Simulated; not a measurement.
**Nd2Hf2F: what a guessed cell relaxes into**

Aim: relax a trial structure of Nd2Hf2F and see where it ends.

Method: DFT PBE, scalar-relativistic, plane waves, PAW; 4f electrons in the core of a trivalent norm-conserving potential.

## 1. The system as given

The structure is tetragonal, space group P4/mmm (No. 123). Conventional cell: a = 4.432 Å, b = 4.432 Å, c = 6.011 Å, α = 90.00°, β = 90.00°, γ = 90.00°. Nd (site symmetry 4mm) has 4 Hf at 2.71 Å and 2 Nd at 2.89 to 3.13 Å and 4 F at 3.45 Å in its first shell of neighbours. Hf (site symmetry mmm) is surrounded by 4 Nd at 2.71 Å and 4 Hf at 3.13 Å and 4 F at 3.73 Å. F (site symmetry 4/mmm) has 8 Nd at 3.45 Å and 8 Hf at 3.73 Å in its first shell of neighbours.

Coordinates:

```cif
data_structure
_symmetry_space_group_name_H-M 'P4/mmm'
_symmetry_Int_Tables_number 123
_cell_length_a 4.4316
_cell_length_b 4.4316
_cell_length_c 6.0114
_cell_angle_alpha 90.000
_cell_angle_beta 90.000
_cell_angle_gamma 90.000
_cell_volume 118.06
loop_
_atom_site_label
_atom_site_type_symbol
_atom_site_symmetry_multiplicity
_atom_site_Wyckoff_symbol
_atom_site_fract_x
_atom_site_fract_y
_atom_site_fract_z
_atom_site_occupancy
Nd1 Nd 2 h 0.50000 0.50000 0.24000 1
Hf1 Hf 2 e 0.00000 0.50000 0.50000 1
F1 F 1 a 0.00000 0.00000 0.00000 1
```

The cell is invented: species swapped into a database cell of CeMg2Si2 (P4/mmm, No. 123), with F on the Ce sites, Hf on the Mg sites and Nd on the Si sites. Its size is a rough estimate.

## 2. Probe: one point on a coarse mesh

input.yaml

```yaml
crystal:
  lattice:
    - [4.43163124, 0.0, 0.0]
    - [0.0, 4.43163124, 0.0]
    - [0.0, 0.0, 6.01137729]
  atoms:
    - { symbol: Nd, position: [0.5, 0.5, 0.23999999] }
    - { symbol: Nd, position: [0.5, 0.5, 0.76000001] }
    - { symbol: Hf, position: [0.0, 0.5, 0.5] }
    - { symbol: Hf, position: [0.5, 0.0, 0.5] }
    - { symbol: F, position: [0.0, 0.0, 0.0] }
basis:
  ecutwfc: 660
kpoints:
  mp_grid: { grid: [4, 4, 4] }
hamiltonian:
  xc: pbe
  pseudopotentials:
    kind: paw
    paw: { Nd: "pseudopotentials/pbe/nc/lanthanide_3plus/Nd.nc.paw" }
scf:
  occupations: { method: gaussian, width: 0.1 }
  lower_state_search: "off"
output:
  forces: true
  stress: true
  eigenvalues: true
```

Launch:

```
$ dft run input.yaml --threads 1 --pin off --max-ram 2560MiB --backend cpu --events-out ev --progress --plain --runs-dir out
```

What it wrote, shortened:

```text
[...]
SCF converged after 13 iterations
Free energy (F): -34322.590845 eV
[...]
E sigma→0 (E₀):  -34322.568393 eV
Entropy (-TS):   -0.044904 eV (-8.981 meV/atom)
Fermi energy:    13.582979 eV
[...]
--- Forces (eV/Å), atoms counted from 1 ---
  atom   1  Nd     0.00000000     0.00000000    -4.60802178
  atom   2  Nd     0.00000000     0.00000000     4.60802178
  atom   3  Hf     0.00000000     0.00000000     0.00000000
  atom   4  Hf    -0.00000000     0.00000000     0.00000000
  atom   5  F     -0.00000000     0.00000000     0.00000000
[...]
--- Stress (GPa, compression-positive) ---
       10.725176       0.000000       0.000000
        0.000000      10.725176       0.000000
        0.000000       0.000000      28.764347
  P = ⅓ Tr σ = 16.7382 GPa (167.382 kbar)
--- Band table (eV; the first three rows and the last of 18) ---
[...]
```

Run time: 22 s. Hardware: 1 thread of Intel Xeon at 2.70GHz, shared host; peak memory 0.52 GiB.

The probe gives pressure 16.7 GPa, largest force 4.61 eV/Å, gap on this mesh none (metal). A guess like this is first relaxed loosely on the coarse mesh.

(Continued in part 2 of 4.)
